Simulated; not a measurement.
# Rb3Te2: one candidate structure

Where does Rb3Te2 go from the start given, anti-A-type sesquioxide type (P-3m1, No. 164)?

Program: an electronic-structure code. Level of theory: DFT PBE, scalar-relativistic, plane waves, PAW. These are calculated values, not measurements.

**1. The structure to begin with**

The structure is trigonal, space group P-3m1 (No. 164). The conventional cell has a = 5.156 Å, b = 5.156 Å, c = 8.022 Å, α = 90.00°, β = 90.00°, γ = 120.00°. Around Rb (site symmetry -3m) lie 6 Te at 3.57 Å. Rb (site symmetry 3m) is surrounded by 4 Te at 3.11 to 3.21 Å. Te (site symmetry 3m) is surrounded by 7 Rb at 3.11 to 3.57 Å.

As a file:

```xyz
5
Lattice="5.1563 0.0000 0.0000 -2.5782 4.4655 0.0000 0.0000 0.0000 8.0224" Properties=species:S:1:pos:R:3 pbc="T T T"
Rb    0.0000    0.0000    0.0000
Rb    0.0000    2.9770    5.1744
Rb    2.5782    1.4885    2.8480
Te    0.0000    2.9770    1.9655
Te    2.5782    1.4885    6.0569
```

**2. A first look at the start**

Input file input.yaml:

```yaml
crystal:
  lattice:
    - [5.1563236758, 0.0, 0.0]
    - [-2.5781618379, 4.4655072934, 0.0]
    - [0.0, 0.0, 8.0224020641]
  atoms:
    - { symbol: Rb, position: [0.0, 0.0, 0.0] }
    - { symbol: Rb, position: [0.3333333333, 0.6666666667, 0.645] }
    - { symbol: Rb, position: [0.6666666667, 0.3333333333, 0.355] }
    - { symbol: Te, position: [0.3333333333, 0.6666666667, 0.245] }
    - { symbol: Te, position: [0.6666666667, 0.3333333333, 0.755] }
basis:
  ecutwfc: 420
kpoints:
  mp_grid: { grid: [6, 6, 2] }
hamiltonian:
  xc: pbe
scf:
  occupations: { method: gaussian, width: 0.1 }
  lower_state_search: "off"
output:
  forces: true
  stress: true
  eigenvalues: true
```

Command:

```bash
$ dft run input.yaml --threads 1 --pin off --max-ram 2560MiB --backend cpu --events-out ev --progress --plain --runs-dir out
```

The program printed, cut to the lines that bear on the results:

```text
Warning: RAYON_NUM_THREADS=1 ignored (pool sized by the plan → 1); use --threads N
[...]
Pseudopotentials: kind: paw
Pseudopotential: Rb, paw, valence charge 9, recommended cutoff 420 eV (normal), Rb.paw
Pseudopotential: Te, paw, valence charge 16, recommended cutoff 420 eV (normal), Te.paw
Functional definition: PBE
[...]
Crystal: 5 atoms, lattice volume = 184.721 Å³
Basis set: ecut = 420 eV, 3573 PW (Γ), exchange–correlation on 72×72×108 points (8 copies of the dense FFT grid, shifted against one another)
Bands: 36, of which v1, the nominal top of the filled ones, is band 30 counted from 1 (29 counted from 0)
Symmetry: 12 space group operations
Space group: P-3m1 (ITA 164), of the structure as read, at distance tolerance 5.7e-5 Å
k-points: 14 of 72
[...]
SCF iter   1: F=—  HF=-23763.718344 eV  |F-HF|=—  |Δ(HF+E_count)|=         —  Δρ=6.95e-4  dr2=1.78e-3  ethr=1.77e-3  ⟨swp⟩=11.3  Hψ=2483  notcnv=0
[...]
SCF iter   8: F=-23763.718815 eV  HF=-23763.718815 eV  |F-HF|=5.45e-8  |Δ(HF+E_count)|=   2.89e-8  Δρ=4.17e-6  dr2=7.62e-8  ethr=1.69e-10  ⟨swp⟩=11.1  Hψ=2445  notcnv=0
[...]
SCF converged after 8 iterations
Free energy (F): -23763.718815 eV
[...]
E sigma→0 (E₀):  -23763.690060 eV
Entropy (-TS):   -0.057509 eV (-11.502 meV/atom)
Fermi energy:    5.462652 eV
[...]
--- Forces (eV/Å), atoms counted from 1 ---
  atom   1  Rb    -0.00000000     0.00000000     0.00000000
  atom   2  Rb     0.00000000    -0.00000000     0.02901422
  atom   3  Rb     0.00000000     0.00000000    -0.02901422
  atom   4  Te    -0.00000000     0.00000000    -1.43653968
  atom   5  Te     0.00000000    -0.00000000     1.43653968
[...]
--- Stress (GPa, compression-positive) ---
       10.561928       0.000000       0.000000
       -0.000000      10.561928      -0.000000
        0.000000      -0.000000       8.079109
  P = ⅓ Tr σ = 9.7343 GPa (97.343 kbar)
--- Band table (eV; the first three rows and the last of 14) ---
[...]
```

Run time: 4.8 s. Hardware: 1 thread of Arm Neoverse V2, shared host; peak memory 0.41 GiB.

The probe gives pressure 9.7 GPa, largest force 1.44 eV/Å, gap on this mesh none (metal). Stress or forces are large, so a loose relaxation on a coarse mesh comes first.

**3. Rough relaxation on the coarse mesh**

input.yaml: that of step 2 with these lines changed.

```diff
@@ -24 +24,6 @@
   eigenvalues: true
+relax:
+  adjacent_minimum: "off"
+  f_tol: 0.04
+  max_steps: 70
+  cell: { stress_tol: 0.4 }
```

Command:

```bash
$ dft run input.yaml --threads 1 --pin off --max-ram 2560MiB --backend cpu --events-out ev --progress --plain --runs-dir out
```

The program printed:

```text
Warning: RAYON_NUM_THREADS=1 ignored (pool sized by the plan → 1); use --threads N
Engine: dft, aarch64-unknown-linux-gnu
Pseudopotentials: kind: paw
Pseudopotential: Rb, paw, valence charge 9, recommended cutoff 420 eV (normal), Rb.paw
Pseudopotential: Te, paw, valence charge 16, recommended cutoff 420 eV (normal), Te.paw
Functional definition: PBE
  parameter kappa = 0.804
  parameter beta = 0.06672455060314922
  exchange = pbe_x(kappa = kappa, mu = beta*pi^2/3)
  correlation = pbe_c(beta = beta)
Crystal: 5 atoms, lattice volume = 184.721 Å³
Basis set: ecut = 420 eV, 3573 PW (Γ), exchange–correlation on 72×72×108 points (8 copies of the dense FFT grid, shifted against one another)
Bands: 36, of which v1, the nominal top of the filled ones, is band 30 counted from 1 (29 counted from 0)
Symmetry: 12 space group operations
Space group: P-3m1 (ITA 164), of the structure as read, at distance tolerance 5.7e-5 Å
k-points: 14 of 72
Non-local potential: Rb, projectors of the file, l = 0: 3, l = 1: 2, l = 2: 2
Non-local potential: Te, projectors of the file, l = 0: 2, l = 1: 2, l = 2: 2, l = 3: 2
PAW form: soft (Blöchl's): semilocal exchange-correlation on the pseudo side does not see the compensation charge
PAW one-centre angular grid: Rb, 110 points (default); XC on 64 Gauss nodes
PAW one-centre angular grid: Te, 590 points (default); XC on 64 Gauss nodes
Initial density: superposition of atomic densities (neutral atoms: chi_scale 0, normalization atom), corrected by the library's trained network
Initial wavefunctions: pseudopotential atomic-orbital guess
Functional: x = pbe(κ = 0.804, μ = 0.2195149727645171), c = pbe(β = 0.06672455060314922)
SCF iter   1: F=—  HF=-23763.718344 eV  |F-HF|=—  |Δ(HF+E_count)|=         —  Δρ=6.95e-4  dr2=1.78e-3  ethr=1.77e-3  ⟨swp⟩=11.3  Hψ=2483  notcnv=0
preconditioner: auto → LDOS  [metal: Δε(μ)=0.022 eV  Ē_g=11.432 eV  σ=0.100 eV  W_gap=0.12  n_scr=34 (ndim 8)  ℏωp=15.7 eV  f_vac=0.071  D(μ)=11.51/eV (n_scr^D=110)  β→1.0]
SCF iter   2: F=—  HF=-23763.718774 eV  |F-HF|=—  |Δ(HF+E_count)|=   4.30e-4  Δρ=4.66e-4  dr2=4.01e-4  ethr=3.02e-6  ⟨swp⟩=3.3  Hψ=1191  notcnv=0
SCF iter   3: F=—  HF=-23763.718824 eV  |F-HF|=—  |Δ(HF+E_count)|=   4.95e-5  Δρ=1.80e-4  dr2=1.53e-4  ethr=6.80e-7  ⟨swp⟩=2.0  Hψ=905  notcnv=0
SCF iter   4: F=—  HF=-23763.718818 eV  |F-HF|=—  |Δ(HF+E_count)|=   5.98e-6  Δρ=1.04e-4  dr2=2.91e-5  ethr=2.59e-7  ⟨swp⟩=2.0  Hψ=847  notcnv=0
SCF iter   5: F=—  HF=-23763.718815 eV  |F-HF|=—  |Δ(HF+E_count)|=   2.39e-6  Δρ=4.22e-5  dr2=5.54e-6  ethr=4.94e-8  ⟨swp⟩=2.0  Hψ=847  notcnv=0
SCF iter   6: F=—  HF=-23763.718815 eV  |F-HF|=—  |Δ(HF+E_count)|=   4.36e-8  Δρ=2.12e-5  dr2=1.57e-6  ethr=9.38e-9  ⟨swp⟩=2.0  Hψ=849  notcnv=0
SCF iter   7: F=—  HF=-23763.718815 eV  |F-HF|=—  |Δ(HF+E_count)|=   2.40e-7  Δρ=9.78e-6  dr2=2.84e-7  ethr=2.66e-9  ⟨swp⟩=2.0  Hψ=848  notcnv=0
SCF iter   8: F=-23763.718815 eV  HF=-23763.718815 eV  |F-HF|=5.45e-8  |Δ(HF+E_count)|=   2.88e-8  Δρ=4.17e-6  dr2=7.62e-8  ethr=1.69e-10  ⟨swp⟩=11.1  Hψ=2445  notcnv=0
SCF 1 converged in 8 iterations: F = -23763.718815 eV  dr2 = 7.62e-8
relax step   1: F+E_penalty+E_count = -23763.71881491 eV  Δ(F+E_penalty+E_count) = +0.000e0 eV  max|allowed force component| = 1.437e0 eV/Å  Δτ_max = 0.0000 Å  P = +9.734 GPa  Ω = 184.721 Å³  (8 SCF iters, dr2 threshold 1.00e-7 eV, accepted)
Crystal: 5 atoms, lattice volume = 209.221 Å³
Basis set: ecut = 420 eV, 4065 PW (Γ), exchange–correlation on 72×72×108 points (8 copies of the dense FFT grid, shifted against one another)
Initial density: handed on by an earlier stage of this run
Initial wavefunctions: those handed on with the density
iter 1 solved again at ethr=2.17e-4 eV; its pass at ethr=3.10e-3 eV (dr2=1.28e-1 eV) is discarded
SCF iter   1: F=—  HF=-23765.158392 eV  |F-HF|=—  |Δ(HF+E_count)|=         —  Δρ=7.85e-3  dr2=1.28e-1  ethr=2.17e-4  ⟨swp⟩=1.7  Hψ=2843  notcnv=0
preconditioner: auto → LDOS  [metal: Δε(μ)=0.019 eV  Ē_g=11.349 eV  σ=0.100 eV  W_gap=0.11  n_scr=34 (ndim 8)  ℏωp=14.7 eV  f_vac=0.108  D(μ)=11.58/eV (n_scr^D=110)  β→1.0]
SCF iter   2: F=—  HF=-23765.166173 eV  |F-HF|=—  |Δ(HF+E_count)|=   7.78e-3  Δρ=6.71e-3  dr2=1.31e-1  ethr=2.16e-4  ⟨swp⟩=2.9  Hψ=1047  notcnv=0
SCF iter   3: F=—  HF=-23765.126318 eV  |F-HF|=—  |Δ(HF+E_count)|=   3.99e-2  Δρ=7.83e-4  dr2=2.47e-3  ethr=2.16e-4  ⟨swp⟩=2.0  Hψ=994  notcnv=0
SCF iter   4: F=—  HF=-23765.126767 eV  |F-HF|=—  |Δ(HF+E_count)|=   4.49e-4  Δρ=3.09e-4  dr2=6.04e-4  ethr=4.18e-6  ⟨swp⟩=3.0  Hψ=942  notcnv=0
SCF iter   5: F=—  HF=-23765.126767 eV  |F-HF|=—  |Δ(HF+E_count)|=   2.76e-7  Δρ=1.62e-4  dr2=9.01e-5  ethr=1.02e-6  ⟨swp⟩=3.0  Hψ=930  notcnv=0
SCF iter   6: F=—  HF=-23765.126739 eV  |F-HF|=—  |Δ(HF+E_count)|=   2.81e-5  Δρ=5.94e-5  dr2=2.06e-5  ethr=1.53e-7  ⟨swp⟩=2.0  Hψ=581  notcnv=0
SCF iter   7: F=—  HF=-23765.126742 eV  |F-HF|=—  |Δ(HF+E_count)|=   3.20e-6  Δρ=2.33e-5  dr2=2.38e-6  ethr=3.49e-8  ⟨swp⟩=2.1  Hψ=717  notcnv=0
SCF iter   8: F=—  HF=-23765.126742 eV  |F-HF|=—  |Δ(HF+E_count)|=   3.47e-7  Δρ=1.12e-5  dr2=5.60e-7  ethr=8.47e-10  ⟨swp⟩=8.0  Hψ=2363  notcnv=0
SCF iter   9: F=-23765.126742 eV  HF=-23765.126742 eV  |F-HF|=1.67e-8  |Δ(HF+E_count)|=   1.04e-7  Δρ=4.85e-6  dr2=9.77e-8  ethr=8.47e-10  ⟨swp⟩=4.6  Hψ=1665  notcnv=0
SCF 2 converged in 9 iterations: F = -23765.126742 eV  dr2 = 9.77e-8
relax step   2: F+E_penalty+E_count = -23765.12674224 eV  Δ(F+E_penalty+E_count) = -1.408e0 eV  max|allowed force component| = 5.410e-1 eV/Å  Δτ_max = 0.1743 Å  P = +4.386 GPa  Ω = 209.221 Å³  energy of the carried Pulay correction = -1.195e-3 eV  (9 SCF iters, dr2 threshold 5.00e-7 eV, accepted)
Crystal: 5 atoms, lattice volume = 232.404 Å³
Basis set: ecut = 420 eV, 4565 PW (Γ), exchange–correlation on 72×72×108 points (8 copies of the dense FFT grid, shifted against one another)
iter 1 solved again at ethr=7.05e-5 eV; its pass at ethr=3.10e-3 eV (dr2=4.16e-2 eV) is discarded
SCF iter   1: F=—  HF=-23765.658825 eV  |F-HF|=—  |Δ(HF+E_count)|=         —  Δρ=4.02e-3  dr2=4.15e-2  ethr=7.05e-5  ⟨swp⟩=1.1  Hψ=3039  notcnv=0
preconditioner: auto → LDOS  [metal: Δε(μ)=0.040 eV  Ē_g=11.213 eV  σ=0.100 eV  W_gap=0.22  n_scr=34 (ndim 8)  ℏωp=14.0 eV  f_vac=0.125  D(μ)=12.15/eV (n_scr^D=110)  β→1.0]
SCF iter   2: F=—  HF=-23765.656820 eV  |F-HF|=—  |Δ(HF+E_count)|=   2.00e-3  Δρ=3.11e-3  dr2=3.38e-2  ethr=7.03e-5  ⟨swp⟩=2.0  Hψ=997  notcnv=0
SCF iter   3: F=—  HF=-23765.648028 eV  |F-HF|=—  |Δ(HF+E_count)|=   8.79e-3  Δρ=6.46e-4  dr2=2.53e-3  ethr=5.72e-5  ⟨swp⟩=2.0  Hψ=924  notcnv=0
SCF iter   4: F=—  HF=-23765.648152 eV  |F-HF|=—  |Δ(HF+E_count)|=   1.23e-4  Δρ=2.65e-4  dr2=4.78e-4  ethr=4.29e-6  ⟨swp⟩=3.0  Hψ=933  notcnv=0
SCF iter   5: F=—  HF=-23765.648202 eV  |F-HF|=—  |Δ(HF+E_count)|=   5.05e-5  Δρ=1.08e-4  dr2=3.77e-5  ethr=8.10e-7  ⟨swp⟩=2.8  Hψ=865  notcnv=0
SCF iter   6: F=—  HF=-23765.648208 eV  |F-HF|=—  |Δ(HF+E_count)|=   5.48e-6  Δρ=4.26e-5  dr2=1.02e-5  ethr=6.38e-8  ⟨swp⟩=2.0  Hψ=923  notcnv=0
SCF iter   7: F=—  HF=-23765.648208 eV  |F-HF|=—  |Δ(HF+E_count)|=   1.23e-7  Δρ=1.25e-5  dr2=7.02e-7  ethr=1.72e-8  ⟨swp⟩=2.6  Hψ=796  notcnv=0
SCF iter   8: F=-23765.648208 eV  HF=-23765.648208 eV  |F-HF|=5.71e-9  |Δ(HF+E_count)|=   3.43e-7  Δρ=4.14e-6  dr2=4.20e-8  ethr=8.47e-10  ⟨swp⟩=7.9  Hψ=2175  notcnv=0
SCF 3 converged in 8 iterations: F = -23765.648208 eV  dr2 = 4.20e-8
relax step   3: F+E_penalty+E_count = -23765.64820804 eV  Δ(F+E_penalty+E_count) = -5.215e-1 eV  max|allowed force component| = 1.313e-1 eV/Å  Δτ_max = 0.0964 Å  P = +1.630 GPa  Ω = 232.404 Å³  energy of the carried Pulay correction = -2.197e-3 eV  (8 SCF iters, dr2 threshold 5.00e-7 eV, accepted)
[... from here on, the SCF cycles and remarks between the steps are left out ...]
relax step   4: F+E_penalty+E_count = -23765.80637876 eV  Δ(F+E_penalty+E_count) = -1.582e-1 eV  max|allowed force component| = 1.188e-1 eV/Å  Δτ_max = 0.0755 Å  P = +0.338 GPa  Ω = 249.808 Å³  energy of the carried Pulay correction = -2.880e-3 eV  (8 SCF iters, dr2 threshold 5.00e-7 eV, accepted)
relax step   5: F+E_penalty+E_count = -23765.86502361 eV  Δ(F+E_penalty+E_count) = -5.864e-2 eV  max|allowed force component| = 8.397e-2 eV/Å  Δτ_max = 0.2000 Å  P = +0.049 GPa  Ω = 253.193 Å³  energy of the carried Pulay correction = -3.006e-3 eV  (8 SCF iters, dr2 threshold 5.00e-7 eV, accepted)
relax step   6: F+E_penalty+E_count = -23765.89048787 eV  Δ(F+E_penalty+E_count) = -2.546e-2 eV  max|allowed force component| = 2.844e-2 eV/Å  Δτ_max = 0.1292 Å  P = -0.268 GPa  Ω = 253.395 Å³  energy of the carried Pulay correction = -3.014e-3 eV  (8 SCF iters, dr2 threshold 4.41e-7 eV, accepted)
relax step   7: F+E_penalty+E_count = -23765.89617597 eV  Δ(F+E_penalty+E_count) = -5.688e-3 eV  max|allowed force component| = 3.373e-2 eV/Å  Δτ_max = 0.0223 Å  P = -0.155 GPa  Ω = 250.026 Å³  energy of the carried Pulay correction = -2.888e-3 eV  (8 SCF iters, accepted)
relax step   8: F+E_penalty+E_count = -23765.89864019 eV  Δ(F+E_penalty+E_count) = -2.464e-3 eV  max|allowed force component| = 2.013e-2 eV/Å  Δτ_max = 0.0482 Å  P = +0.023 GPa  Ω = 246.243 Å³  energy of the carried Pulay correction = -2.744e-3 eV  (8 SCF iters, accepted)
relax step   9: F+E_penalty+E_count = -23765.93925913 eV  Δ(F+E_penalty+E_count) = -4.062e-2 eV  max|allowed force component| = 1.971e-2 eV/Å  Δτ_max = 0.0000 Å  P = +0.339 GPa  Ω = 246.243 Å³  stress off target by 4.60e-1 GPa  SCF on the basis re-selected at this cell (its energy is not comparable with the rows above)  (7 SCF iters)
relax step  10: F+E_penalty+E_count = -23765.95190137 eV  Δ(F+E_penalty+E_count) = -1.264e-2 eV  max|allowed force component| = 2.091e-2 eV/Å  Δτ_max = 0.0334 Å  P = +0.043 GPa  Ω = 251.769 Å³  energy of the carried Pulay correction = -2.041e-4 eV  (7 SCF iters, dr2 threshold 5.00e-7 eV, accepted)
iter 1 solved again at ethr=2.54e-8 eV; its pass at ethr=3.10e-3 eV (dr2=1.50e-5 eV) is discarded
SCF iter   1: F=—  HF=-23765.948805 eV  |F-HF|=—  |Δ(HF+E_count)|=         —  Δρ=1.17e-4  dr2=1.37e-6  ethr=2.54e-8  ⟨swp⟩=4.9  Hψ=4207  notcnv=0
preconditioner: auto → LDOS  [metal: Δε(μ)=0.044 eV  Ē_g=11.274 eV  σ=0.100 eV  W_gap=0.24  n_scr=40 (ndim 8)  ℏωp=13.4 eV  f_vac=0.149  D(μ)=11.55/eV (n_scr^D=108)  β→1.0]
SCF iter   2: F=—  HF=-23765.952095 eV  |F-HF|=—  |Δ(HF+E_count)|=   3.29e-3  Δρ=5.07e-6  dr2=1.28e-7  ethr=2.33e-9  ⟨swp⟩=2.1  Hψ=746  notcnv=0
SCF iter   3: F=—  HF=-23765.952095 eV  |F-HF|=—  |Δ(HF+E_count)|=   7.54e-8  Δρ=2.30e-6  dr2=2.16e-8  ethr=2.17e-10  ⟨swp⟩=2.0  Hψ=737  notcnv=0
SCF iter   4: F=—  HF=-23765.952095 eV  |F-HF|=—  |Δ(HF+E_count)|=   1.49e-7  Δρ=1.06e-6  dr2=6.61e-9  ethr=3.65e-11  ⟨swp⟩=2.4  Hψ=910  notcnv=0
SCF iter   5: F=-23765.952095 eV  HF=-23765.952095 eV  |F-HF|=4.84e-10  |Δ(HF+E_count)|=   1.01e-8  Δρ=4.44e-7  dr2=8.30e-10  ethr=5.42e-12  ⟨swp⟩=8.4  Hψ=2374  notcnv=0
SCF 11 converged in 5 iterations: F = -23765.952095 eV  dr2 = 8.30e-10
relax step  11: F+E_penalty+E_count = -23765.95209485 eV  Δ(F+E_penalty+E_count) = -1.935e-4 eV  max|allowed force component| = 2.092e-2 eV/Å  Δτ_max = 0.0000 Å  P = +0.042 GPa  Ω = 251.769 Å³  stress off target by 4.99e-2 GPa  SCF on the basis re-selected at this cell (its energy is not comparable with the rows above)  (5 SCF iters)
basis re-selected at this cell: Δ(F+E_penalty+E_count) = -1.935e-4 eV, ΔP = -0.001 GPa vs the last step (what re-selecting the basis moved, of the pressure what is left beyond the Pulay correction that the steps carried, after the strain that the cell walked since its last selection, with what the two solves' SCF thresholds leave and, on support functions, any second-order correction that the steps lacked; it is no measure of the basis error at this ecutwfc). This SCF's stress stands 4.99e-2 GPa from its target on what of the cell is left free (relax.cell.stress_tol is 4.00e-1 GPa) and its largest allowed force component is 2.09e-2 eV/Å (relax.f_tol is 4.00e-2 eV/Å): within both
SCF converged after 5 iterations
Free energy (F): -23765.952095 eV
Harris-Foulkes:  -23765.952095 eV  (|F-HF|=4.84e-10)
Internal energy: -23765.894363 eV  (E = F + TS)
E sigma→0 (E₀):  -23765.923229 eV
Entropy (-TS):   -0.057732 eV (-11.546 meV/atom)
Fermi energy:    3.056623 eV
--- Per-component energies (eV) ---
  E_band       = -903.920170
  E_kinetic    = 938.801429
  E_local      = -5449.158820  (includes V_loc(G=0)·N_el)
  E_nonlocal   = -100.440703
  E_hartree    = 2599.203644
  E_xc         = -640.322335
  E_vxc        = -618.908169  (∫ρ·V_xc dr)
  E_paw        = -17179.617678  (= ΣΔE_a)
  E_vpaw       = -872.622430  (= ΣTr[D̂ρ^β])
  E_aug_tail   = -0.000366  (compensation charges beyond the density's cutoff)
  E_ewald      = -3934.359533
  E_smearing   = -0.057732  (= −TS)
  E_closure    = 0.000000  (closes the sum)
  Σ components = -23765.952095   (vs F -23765.952095, Δ=0.00e0)
--- Forces (eV/Å), atoms counted from 1 ---
  atom   1  Rb     0.00000000     0.00000000     0.00000000
  atom   2  Rb    -0.00000000    -0.00000000     0.02091646
  atom   3  Rb     0.00000000     0.00000000    -0.02091646
  atom   4  Te     0.00000000    -0.00000000    -0.00025186
  atom   5  Te    -0.00000000     0.00000000     0.00025186
  max |Σ_I F_I| component: 1.85e-17 eV/Å
--- Stress (GPa, compression-positive) ---
        0.049912       0.000000       0.000000
       -0.000000       0.049912       0.000000
        0.000000       0.000000       0.026126
  P = ⅓ Tr σ = 0.0420 GPa (0.420 kbar)
--- Band table (eV; the first three rows and the last of 14) ---
  k-point 0: bands = ["-31.7880", "-31.7879", "-31.7683", "-31.7683", "-31.7682", "-31.7682", "-31.7190", "-31.7190", "-31.7189", "-31.7189", "-23.4570", "-23.2538", "-23.2475", "-7.6627", "-7.5579", "-7.5579", "-7.4142", "-7.4140", "-7.4140", "-7.3424", "-7.3424", "-7.3278", "-5.9556", "-5.7055", "2.2625", "2.4569", "2.4569", "2.9293", "2.9293", "3.2034", "5.3551", "7.3342", "7.3342", "7.5991", "8.4164", "8.8200"]
  k-point 1: bands = ["-31.7880", "-31.7879", "-31.7683", "-31.7683", "-31.7682", "-31.7682", "-31.7190", "-31.7190", "-31.7189", "-31.7189", "-23.4570", "-23.2544", "-23.2470", "-7.6529", "-7.5619", "-7.5619", "-7.4400", "-7.4006", "-7.3806", "-7.3806", "-7.3716", "-7.3716", "-5.7863", "-5.7109", "2.1668", "2.4195", "2.4195", "2.5326", "2.9311", "2.9311", "6.5147", "6.6028", "7.5261", "7.5261", "8.8560", "8.8560"]
  k-point 2: bands = ["-31.7880", "-31.7879", "-31.7684", "-31.7683", "-31.7682", "-31.7682", "-31.7190", "-31.7190", "-31.7189", "-31.7189", "-23.4568", "-23.2536", "-23.2479", "-7.6704", "-7.5825", "-7.5687", "-7.4153", "-7.4037", "-7.3855", "-7.3840", "-7.3451", "-7.3287", "-5.8925", "-5.7006", "2.3073", "2.4272", "2.4893", "2.7407", "2.9431", "3.1962", "5.8048", "7.3663", "7.3917", "7.6180", "7.9855", "8.4684"]
  k-point 13: bands = ["-31.7880", "-31.7880", "-31.7684", "-31.7683", "-31.7683", "-31.7682", "-31.7190", "-31.7190", "-31.7190", "-31.7189", "-23.4559", "-23.2509", "-23.2509", "-7.6958", "-7.6958", "-7.6697", "-7.3997", "-7.3997", "-7.3875", "-7.3731", "-7.3331", "-7.3331", "-5.6265", "-5.6265", "2.0642", "2.0642", "2.2526", "2.9794", "2.9794", "2.9816", "6.8399", "7.3769", "8.1017", "8.1017", "8.5580", "8.5592"]
--- Relaxed structure (9 steps of the walk, 9 accepted, 2 SCFs on fresh bases) ---
  F+E_penalty+E_count = -23765.95209485 eV   max|allowed force component| = 2.092e-2 eV/Å   (the final SCF, on the basis selected at the relaxed cell)
  cell:  # Å, volume = 251.7694 Å³
    - [6.197846108230146, -4.5336592157111145e-33, 5.547913311212459e-17]
    - [-3.098923054115073, 5.367492178473822, -2.773956655606229e-17]
    - [8.631651928309853e-17, 2.170349940816292e-33, 7.568167472814285]
  atoms:
    - { symbol: Rb, position: [-3.0834786242641986e-34, -2.9112094708388264e-34, 2.086666986947405e-18] }
    - { symbol: Rb, position: [0.33333333333333326, 0.6666666666666665, 0.6949264277790348] }
    - { symbol: Rb, position: [0.6666666666666666, 0.33333333333333326, 0.3050735722209652] }
    - { symbol: Te, position: [0.33333333333333326, 0.6666666666666665, 0.2021981481072571] }
    - { symbol: Te, position: [0.6666666666666666, 0.33333333333333326, 0.7978018518927428] }
```

Wall time 65 s (1 thread of Arm Neoverse V2, shared host); peak memory 0.49 GiB.

Relaxation path:

| step | energy from step 1 (eV/cell) | largest force component (eV/Å) | pressure (GPa) | volume (Å³) |
| --- | --- | --- | --- | --- |
| 1 | 0.0000 | 1.4365 | 9.73 | 184.72 |
| 2 | -1.4079 | 0.5410 | 4.39 | 209.22 |
| 3 | -1.9294 | 0.1313 | 1.63 | 232.40 |
| 4 | -2.0876 | 0.1188 | 0.34 | 249.81 |
| 5 | -2.1462 | 0.0840 | 0.05 | 253.19 |
| 6 | -2.1717 | 0.0284 | -0.27 | 253.39 |
| 7 | -2.1774 | 0.0337 | -0.15 | 250.03 |
| 8 | -2.1798 | 0.0201 | 0.02 | 246.24 |
| 9 | -2.2204 | 0.0197 | 0.34 | 246.24 |
| 10 | -2.2331 | 0.0209 | 0.04 | 251.77 |
| 11 | -2.2333 | 0.0209 | 0.04 | 251.77 |

Step 1 is the start. Steps 9, 11 each repeat the geometry before them on a plane-wave basis chosen anew, so the energy can jump there without any move.

|  | before | after | change |
| --- | --- | --- | --- |
| a (Å) | 5.156 | 6.198 | +20.2 % |
| b (Å) | 5.156 | 6.198 | +20.2 % |
| c (Å) | 8.022 | 7.568 | -5.7 % |
| volume (Å³/atom) | 36.94 | 50.35 | +36.3 % |
| shortest distance (Å) | 3.105 | 3.662 | +17.9 % |
| space group (0.01 Å) | P-3m1 | P-3m1 | same |

The run keeps the 12 symmetry operations of the start, so it could not have lowered the symmetry.

(Continued in part 2 of 2.)
